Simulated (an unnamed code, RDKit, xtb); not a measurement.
# C5H8OS2: which of the isomers drawn lies lowest?, part 2 of 2

A sample of isomers of C5H8OS2 is drawn. Aim: find which of them has the lowest free energy at 298.15 K, then its properties. The sample is small against all isomers, and the most stable one of this formula need not be in it.

xtb, the unnamed code and PySCF; isolated molecules. The steps go on from the part before.

### Step 6. The relaxed candidates

```csv
label,spin,r2SCAN-D4/def2-SVP (kcal/mol),"B3LYP-D3(BJ)/def2-SVP, relaxed (kcal/mol)",time
c186a,singlet,0.0,0.0,36 s
c297b,singlet,0.5,0.0,38 s
c921a,singlet,0.1,0.1,23 s
c151c,singlet,3.6,3.8,36 s
c287b,singlet,6.6,5.9,34 s
c360a,singlet,8.7,7.7,53 s
```

c186a: Bond lengths: C2–C3 1.525 Å, C3–C4 1.529 Å, C4–C5 1.536 Å, C4–O6 1.203 Å, C1–S7 1.815 Å, C2–S7 1.834 Å, C2–S8 1.851 Å, C5–S8 1.825 Å, C1–H9 1.100 Å, C1–H10 1.099 Å, C1–H11 1.101 Å, C2–H12 1.099 Å, C3–H13 1.100 Å, C3–H14 1.104 Å, C5–H15 1.102 Å, C5–H16 1.099 Å. Some angles: C2–C3–C4 108.0°, C3–C2–S7 107.7°, C3–C2–S8 104.6°, S7–C2–S8 114.3°, C3–C4–C5 111.8°, C3–C4–O6 124.9°, C5–C4–O6 123.3°, C4–C5–S8 107.4°, C1–S7–C2 100.1°, C2–S8–C5 91.0°.

c297b: Bond lengths: C1–C2 1.513 Å, C2–C3 1.530 Å, C3–C4 1.531 Å, C2–O6 1.211 Å, C4–S7 1.845 Å, C5–S7 1.828 Å, C3–S8 1.848 Å, C5–S8 1.822 Å, C1–H9 1.097 Å, C1–H10 1.104 Å, C1–H11 1.100 Å, C3–H12 1.101 Å, C4–H13 1.098 Å, C4–H14 1.099 Å, C5–H15 1.099 Å, C5–H16 1.099 Å. Some angles: C1–C2–C3 116.3°, C1–C2–O6 122.7°, C3–C2–O6 121.0°, C2–C3–C4 113.6°, C2–C3–S8 106.5°, C4–C3–S8 109.2°, C3–C4–S7 111.6°, C4–S7–C5 96.2°, S7–C5–S8 108.5°, C3–S8–C5 91.7°.

c921a: Bond lengths: C3–C4 1.525 Å, C2–C5 1.530 Å, C4–C5 1.529 Å, C5–O6 1.207 Å, C1–S7 1.823 Å, C2–S7 1.849 Å, C2–S8 1.816 Å, C3–S8 1.849 Å, C1–H9 1.099 Å, C1–H10 1.100 Å, C1–H11 1.099 Å, C2–H12 1.099 Å, C3–H13 1.099 Å, C3–H14 1.098 Å, C4–H15 1.103 Å, C4–H16 1.101 Å. Some angles: C3–C4–C5 109.4°, C4–C3–S8 106.0°, C2–C5–C4 111.9°, C2–C5–O6 123.4°, C4–C5–O6 124.7°, C5–C2–S7 107.0°, C5–C2–S8 106.3°, S7–C2–S8 110.0°, C1–S7–C2 100.3°, C2–S8–C3 90.8°.

c151c: Bond lengths: C1–C2 1.524 Å, C2–C3 1.529 Å, C4–C5 1.526 Å, C3–O6 1.203 Å, C2–S7 1.851 Å, C4–S7 1.827 Å, C2–S8 1.842 Å, C5–S8 1.841 Å, C1–H9 1.098 Å, C1–H10 1.101 Å, C1–H11 1.102 Å, C3–H12 1.122 Å, C4–H13 1.100 Å, C4–H14 1.100 Å, C5–H15 1.100 Å, C5–H16 1.101 Å. Some angles: C1–C2–C3 112.2°, C1–C2–S7 110.4°, C1–C2–S8 111.3°, C3–C2–S7 102.1°, C3–C2–S8 112.4°, S7–C2–S8 108.1°, C2–C3–O6 125.7°, C4–C5–S8 109.7°, C5–C4–S7 108.2°, C2–S7–C4 92.2°.

### Step 7. Harmonic analysis of the finalists

The lowest few in one piece go on as finalists (c360a drops out). In this search the thermal terms come from GFN2-xTB at its own nearest minimum. The first, c186a:

start.xyz

```xyz
16
c186a
C     -1.756929     1.166108    -1.687429
C     -0.064505     0.072070     0.254029
C      1.188298     0.246016     1.106056
C      2.404979    -0.001892     0.214015
C      2.038497    -0.809706    -1.039808
O      3.522924     0.370005     0.455832
S     -0.353882     1.646392    -0.641048
S      0.312634    -1.370894    -0.843086
H     -1.492749     0.276202    -2.277859
H     -1.957457     2.009540    -2.362647
H     -2.656567     0.965081    -1.085662
H     -0.955213    -0.196935     0.838417
H      1.267517     1.232640     1.586188
H      1.206552    -0.520868     1.899615
H      2.153985    -0.159013    -1.921181
H      2.718843    -1.666170    -1.146494
```

Command:

```sh
xtb start.xyz --gfn 2 --ohess tight
```

The program printed (excerpt; [...] marks lines left out):

```text
* xtb version 6.7.1
[...]
          :  # basis functions                  52          :
[...]
          :  # electrons                        46          :
[...]
          :  Hamiltonian                  GFN2-xTB          :
[...]
          :  net charge                          0          :
          :  unpaired electrons                  0          :
[...]
   *** convergence criteria satisfied after 12 iterations ***
[...]
   *** GEOMETRY OPTIMIZATION CONVERGED AFTER 13 ITERATIONS ***
[...]
   *** convergence criteria satisfied after 3 iterations ***
[...]
         ::                     SUMMARY                     ::
         :::::::::::::::::::::::::::::::::::::::::::::::::::::
         :: total energy             -25.328222438507 Eh    ::
         :: gradient norm              0.000227692247 Eh/a0 ::
         :: HOMO-LUMO gap              2.802675046673 eV    ::
         ::.................................................::
         :: SCC energy               -25.577215528221 Eh    ::
         :: -> isotropic ES            0.028632178045 Eh    ::
         :: -> anisotropic ES          0.000893059428 Eh    ::
         :: -> anisotropic XC          0.014563581779 Eh    ::
         :: -> dispersion             -0.014191865433 Eh    ::
         :: repulsion energy           0.248993089714 Eh    ::
         :: add. restraining           0.000000000000 Eh    ::
         :: total charge               0.000000000000 e     ::
         :::::::::::::::::::::::::::::::::::::::::::::::::::::
[...]
        23        2.0000           -0.3752824             -10.2120 (HOMO)
        24                         -0.2722860              -7.4093 (LUMO)
[...]
molecular dipole:
                 x           y           z       tot (Debye)
 q only:       -0.910      -0.220      -0.061
   full:       -1.053      -0.290       0.002       2.777
molecular quadrupole (traceless):
[...]
          | TOTAL ENERGY              -25.328222438511 Eh   |
          | TOTAL ENTHALPY            -25.199085104148 Eh   |
          | TOTAL FREE ENERGY         -25.244413465797 Eh   |
          | GRADIENT NORM               0.000227707535 Eh/α |
[...]
```

### Step 8. Zero-point energy and free-energy terms

As xtb prints them, at 298.15 K, with its own treatment of low modes:

```csv
label,SMILES,spin,lowest mode (cm⁻¹),zero-point (kcal/mol),G − E (kcal/mol)
c186a,CS[C@@H]1CC(=O)CS1,singlet,51,74.6,52.6
c297b,CC(=O)[C@@H]1CSCS1,singlet,32,75.1,53.3
c921a,CS[C@@H]1SCCC1=O,singlet,78,75.0,53.2
c151c,CC1(C=O)SCCS1,singlet,82,74.9,53.5
c287b,C[C@@H]1SCS[C@@H]1C=O,singlet,64,75.0,53.3
```

### Step 9. The final energy

Each finalist gets a single point at CCSD(T)/def2-SVP + MP2/def2-TZVPP - MP2/def2-SVP.

c186a, CCSD(T)/def2-SVP:

input.yaml

```yaml
crystal:
  periodic: [false, false, false]
  atoms:
    - {symbol: C, position_ang: [-1.756929, 1.166108, -1.687429]}
    - {symbol: C, position_ang: [-0.064505, 0.072070, 0.254029]}
    - {symbol: C, position_ang: [1.188298, 0.246016, 1.106056]}
    - {symbol: C, position_ang: [2.404979, -0.001892, 0.214015]}
    - {symbol: C, position_ang: [2.038497, -0.809706, -1.039808]}
    - {symbol: O, position_ang: [3.522924, 0.370005, 0.455832]}
    - {symbol: S, position_ang: [-0.353882, 1.646392, -0.641048]}
    - {symbol: S, position_ang: [0.312634, -1.370894, -0.843086]}
    - {symbol: H, position_ang: [-1.492749, 0.276202, -2.277859]}
    - {symbol: H, position_ang: [-1.957457, 2.009540, -2.362647]}
    - {symbol: H, position_ang: [-2.656567, 0.965081, -1.085662]}
    - {symbol: H, position_ang: [-0.955213, -0.196935, 0.838417]}
    - {symbol: H, position_ang: [1.267517, 1.232640, 1.586188]}
    - {symbol: H, position_ang: [1.206552, -0.520868, 1.899615]}
    - {symbol: H, position_ang: [2.153985, -0.159013, -1.921181]}
    - {symbol: H, position_ang: [2.718843, -1.666170, -1.146494]}
basis:
  gaussian:
    orbitals: def2-SVP
total_charge: 0
correlation:
  method: ccsd_t
  frozen_orbitals: {O: 1, C: 1, H: 0, S: 5}
```

Command:

```sh
dft run input.yaml --threads 4 --pin off --max-ram 7830MiB --events-out events.jsonl --progress --plain --runs-dir runs
```

The program printed (excerpt; [...] marks lines left out):

```text
Warning: RAYON_NUM_THREADS=4 ignored (pool sized by the plan → 4); use --threads N
Functional definition: HF
  name "HF"
[...]
1594 factors; integrals over basis functions are off by at most 1.6e-3 eV
[...]
mean field -28938.06445184 eV, -1063.4542536806 hartree, gradient 2.4e-6 eV, S^2 0.000000; 0 other end points of the search recorded, 0 dependent functions left out
16 core orbitals not correlated: weight in the atoms' cores, before any rotation towards them, 1.000 or more for the frozen orbitals, at most 0.000 for the correlated occupied ones
reference -28938.06445184 eV, -1063.4542536806 hartree; 23, 23 occupied and 121, 121 virtual orbitals, 1594 factors
second order -30.68427083 eV of doubles, -0.00000000 eV of singles
cycle   1  -31.54371546 eV  change   -8.6e-1 eV  update   1.4e-1
[...]
cycle   9  -32.62283629 eV  change   -1.4e-5 eV  update   4.5e-5
perturbative correction -1.17122992 eV, -0.0430419057 hartree
Total energy: -28971.85851806 eV, -1064.6961627075 hartree
```

Wall time 43 s (4 threads of Arm Neoverse V2, shared host); peak memory 1.6 GiB.

### Step 10. c186a at MP2/def2-TZVPP

input.yaml

```yaml
crystal:
  periodic: [false, false, false]
  atoms:
    - symbol: C
      position_ang: [-1.756929, 1.166108, -1.687429]
    - symbol: C
      position_ang: [-0.064505, 0.072070, 0.254029]
    - symbol: C
      position_ang: [1.188298, 0.246016, 1.106056]
    - symbol: C
      position_ang: [2.404979, -0.001892, 0.214015]
    - symbol: C
      position_ang: [2.038497, -0.809706, -1.039808]
    - symbol: O
      position_ang: [3.522924, 0.370005, 0.455832]
    - symbol: S
      position_ang: [-0.353882, 1.646392, -0.641048]
    - symbol: S
      position_ang: [0.312634, -1.370894, -0.843086]
    - symbol: H
      position_ang: [-1.492749, 0.276202, -2.277859]
    - symbol: H
      position_ang: [-1.957457, 2.009540, -2.362647]
    - symbol: H
      position_ang: [-2.656567, 0.965081, -1.085662]
    - symbol: H
      position_ang: [-0.955213, -0.196935, 0.838417]
    - symbol: H
      position_ang: [1.267517, 1.232640, 1.586188]
    - symbol: H
      position_ang: [1.206552, -0.520868, 1.899615]
    - symbol: H
      position_ang: [2.153985, -0.159013, -1.921181]
    - symbol: H
      position_ang: [2.718843, -1.666170, -1.146494]
basis:
  gaussian:
    orbitals: def2-TZVPP
correlation:
  method: mp2
  frozen_orbitals: {O: 1, C: 1, H: 0, S: 5}
```

Command:

```sh
dft run input.yaml --threads 4 --pin off --max-ram 7830MiB --events-out events.jsonl --progress --plain --runs-dir runs
```

The program printed:

```text
Warning: RAYON_NUM_THREADS=4 ignored (pool sized by the plan → 4); use --threads N
[... 2 set-up lines as earlier in the session ...]
  exchange = exact_x
  correlation = 0
2276 factors; integrals over basis functions are off by at most 9.2e-4 eV
mean field evaluation 1: about -28948.3042 eV, gradient 4.4e1 eV
mean field evaluation 2: about -28948.8103 eV, gradient 4.4e1 eV
mean field evaluation 4: about -28953.8164 eV, gradient 7.1e0 eV
mean field evaluation 8: about -28953.9907 eV, gradient 6.4e-1 eV
mean field evaluation 16: about -28953.9937 eV, gradient 5.0e-6 eV
mean field -28953.99371943 eV, -1064.0396434672 hartree, gradient 5.0e-6 eV, S^2 0.000000; 0 other end points of the search recorded, 0 dependent functions left out
16 core orbitals not correlated: weight in the atoms' cores, before any rotation towards them, 1.000 or more for the frozen orbitals, at most 0.000 for the correlated occupied ones
reference -28953.99371943 eV, -1064.0396434672 hartree; 23, 23 occupied and 343, 343 virtual orbitals, 2276 factors
second order -38.43550021 eV of doubles, -0.00000000 eV of singles
Total energy: -28992.42921964 eV, -1065.4521220473 hartree
```

Wall time 11 s (4 threads of Arm Neoverse V2, shared host); peak memory 1.6 GiB.

### Step 11. c297b at CCSD(T)/def2-SVP

input.yaml

```yaml
crystal:
  periodic: [false, false, false]
  atoms:
    - symbol: C
      position_ang: [0.129606, 0.019569, -2.565123]
    - symbol: C
      position_ang: [-1.048356, 0.375678, -1.685163]
    - symbol: C
      position_ang: [-0.969532, -0.082173, -0.227466]
    - symbol: C
      position_ang: [-2.331661, -0.142521, 0.469724]
    - symbol: C
      position_ang: [-1.249190, 2.352613, 0.736742]
    - symbol: O
      position_ang: [-1.999846, 1.006523, -2.089326]
    - symbol: S
      position_ang: [-2.777588, 1.478857, 1.228136]
    - symbol: S
      position_ang: [0.106739, 1.138604, 0.647510]
    - symbol: H
      position_ang: [0.055538, 0.558291, -3.518360]
    - symbol: H
      position_ang: [0.118387, -1.066528, -2.761442]
    - symbol: H
      position_ang: [1.079832, 0.256664, -2.064434]
    - symbol: H
      position_ang: [-0.442149, -1.046465, -0.159607]
    - symbol: H
      position_ang: [-2.313030, -0.890733, 1.273528]
    - symbol: H
      position_ang: [-3.106894, -0.410011, -0.262181]
    - symbol: H
      position_ang: [-0.996643, 3.094185, 1.507744]
    - symbol: H
      position_ang: [-1.383773, 2.851733, -0.233549]
basis:
  gaussian:
    orbitals: def2-SVP
correlation:
  method: ccsd_t
  frozen_orbitals: {O: 1, C: 1, H: 0, S: 5}
```

Command:

```sh
dft run input.yaml --threads 4 --pin off --max-ram 7830MiB --events-out events.jsonl --progress --plain --runs-dir runs
```

The program printed (excerpt; [...] marks lines left out):

```text
Warning: RAYON_NUM_THREADS=4 ignored (pool sized by the plan → 4); use --threads N
[... 2 set-up lines as earlier in the session ...]
[...]
1597 factors; integrals over basis functions are off by at most 1.2e-3 eV
[...]
mean field -28938.05073258 eV, -1063.4537495072 hartree, gradient 2.7e-6 eV, S^2 0.000000; 0 other end points of the search recorded, 0 dependent functions left out
16 core orbitals not correlated: weight in the atoms' cores, before any rotation towards them, 1.000 or more for the frozen orbitals, at most 0.000 for the correlated occupied ones
reference -28938.05073258 eV, -1063.4537495072 hartree; 23, 23 occupied and 121, 121 virtual orbitals, 1597 factors
second order -30.74548899 eV of doubles, -0.00000000 eV of singles
cycle   1  -31.59685810 eV  change   -8.5e-1 eV  update   1.4e-1
[...]
cycle  10  -32.67454152 eV  change    2.8e-5 eV  update   3.2e-5
perturbative correction -1.18132569 eV, -0.0434129185 hartree
Total energy: -28971.90659980 eV, -1064.6979296791 hartree
```

Run time: 44 s. Hardware: 4 threads of Arm Neoverse V2, shared host; peak memory 1.6 GiB.

### Step 12. The ranking

Energies in kcal/mol from c297b; G adds the thermal terms to the CCSD(T)/def2-SVP + MP2/def2-TZVPP - MP2/def2-SVP energy. The columns left of the relaxed level are at the tight-binding geometries.

| label | SMILES | spin | GFN2-xTB | HF/STO-3G | r2SCAN-D4/def2-SVP | B3LYP-D3(BJ)/def2-SVP | HF/def2-SVP | MP2/def2-SVP | CCSD(T)/def2-SVP + MP2/def2-TZVPP - MP2/def2-SVP | G | share at equilibrium | T1 |
| --- | --- | --- | --- | --- | --- | --- | --- | --- | --- | --- | --- | --- |
| c297b | CC(=O)[C@@H]1CSCS1 | singlet | 0.0 | 0.0 | 0.0 | 0.0 | 0.0 | 0.0 | 0.0 | 0.0 | 44.3 % | 0.013 |
| c186a | CS[C@@H]1CC(=O)CS1 | singlet | -1.8 | -3.2 | -0.5 | 0.0 | -0.3 | 1.1 | 0.8 | 0.1 | 39.1 % | 0.013 |
| c921a | CS[C@@H]1SCCC1=O | singlet | -1.8 | -0.1 | -0.4 | 0.1 | 0.2 | 1.3 | 0.6 | 0.6 | 16.6 % | 0.013 |
| c151c | CC1(C=O)SCCS1 | singlet | 5.8 | 7.3 | 3.2 | 3.8 | 5.6 | 1.7 | 3.7 | 4.0 | 0.1 % | 0.013 |
| c287b | C[C@@H]1SCS[C@@H]1C=O | singlet | 7.4 | 4.1 | 6.2 | 5.9 | 5.6 | 4.6 | 5.1 | 5.1 | < 0.1 % | 0.012 |

Lowest found: c297b, `CC(=O)[C@@H]1CSCS1`, a singlet. Bond lengths: C1–C2 1.513 Å, C2–C3 1.530 Å, C3–C4 1.531 Å, C2–O6 1.211 Å, C4–S7 1.845 Å, C5–S7 1.828 Å, C3–S8 1.848 Å, C5–S8 1.822 Å, C1–H9 1.097 Å, C1–H10 1.104 Å, C1–H11 1.100 Å, C3–H12 1.101 Å, C4–H13 1.098 Å, C4–H14 1.099 Å, C5–H15 1.099 Å, C5–H16 1.099 Å. Some angles: C1–C2–C3 116.3°, C1–C2–O6 122.7°, C3–C2–O6 121.0°, C2–C3–C4 113.6°, C2–C3–S8 106.5°, C4–C3–S8 109.2°, C3–C4–S7 111.6°, C4–S7–C5 96.2°, S7–C5–S8 108.5°, C3–S8–C5 91.7°.

```xyz
16

C     0.1296    0.0196   -2.5651
C    -1.0484    0.3757   -1.6852
C    -0.9695   -0.0822   -0.2275
C    -2.3317   -0.1425    0.4697
C    -1.2492    2.3526    0.7367
O    -1.9998    1.0065   -2.0893
S    -2.7776    1.4789    1.2281
S     0.1067    1.1386    0.6475
H     0.0555    0.5583   -3.5184
H     0.1184   -1.0665   -2.7614
H     1.0798    0.2567   -2.0644
H    -0.4421   -1.0465   -0.1596
H    -2.3130   -0.8907    1.2735
H    -3.1069   -0.4100   -0.2622
H    -0.9966    3.0942    1.5077
H    -1.3838    2.8517   -0.2335
```

### Step 13. What came out

What follows sums up all 2 parts.

| quantity | value |
| --- | --- |
| lowest structure found | CC(=O)[C@@H]1CSCS1, singlet |
| next finalist | CS[C@@H]1CC(=O)CS1, singlet, 0.1 kcal/mol higher in G |
| share at equilibrium, among the finalists | 44.3 % |
| funnel | 52 starts, 50 minima at GFN2-xTB, 19 screening runs, 6 relaxed, 5 ranked |

**Reading.** The lowest structure found is `CC(=O)[C@@H]1CSCS1`. Its margin of 0.1 kcal/mol is inside the likely error of CCSD(T)/def2-SVP + MP2/def2-TZVPP - MP2/def2-SVP with harmonic terms (about 1.5 kcal/mol), so the order of the first two is not settled. MP2/def2-SVP already puts its bonding pattern lowest among the structures in one piece; GFN2-xTB, HF/STO-3G, r2SCAN-D4/def2-SVP, B3LYP-D3(BJ)/def2-SVP and HF/def2-SVP favour the singlet CS[C@@H]1CC(=O)CS1. 11 minima inside the window were never screened. The search is not exhaustive (a finite list of starts, one conformer a finalist), so a lower isomer can't be ruled out. Only 14 drawn patterns were tried, so whole families of isomers are missing, and the result ranks this sample alone. The lowest isomer need not be the one that is made and kept in a bottle, which depends on barriers.
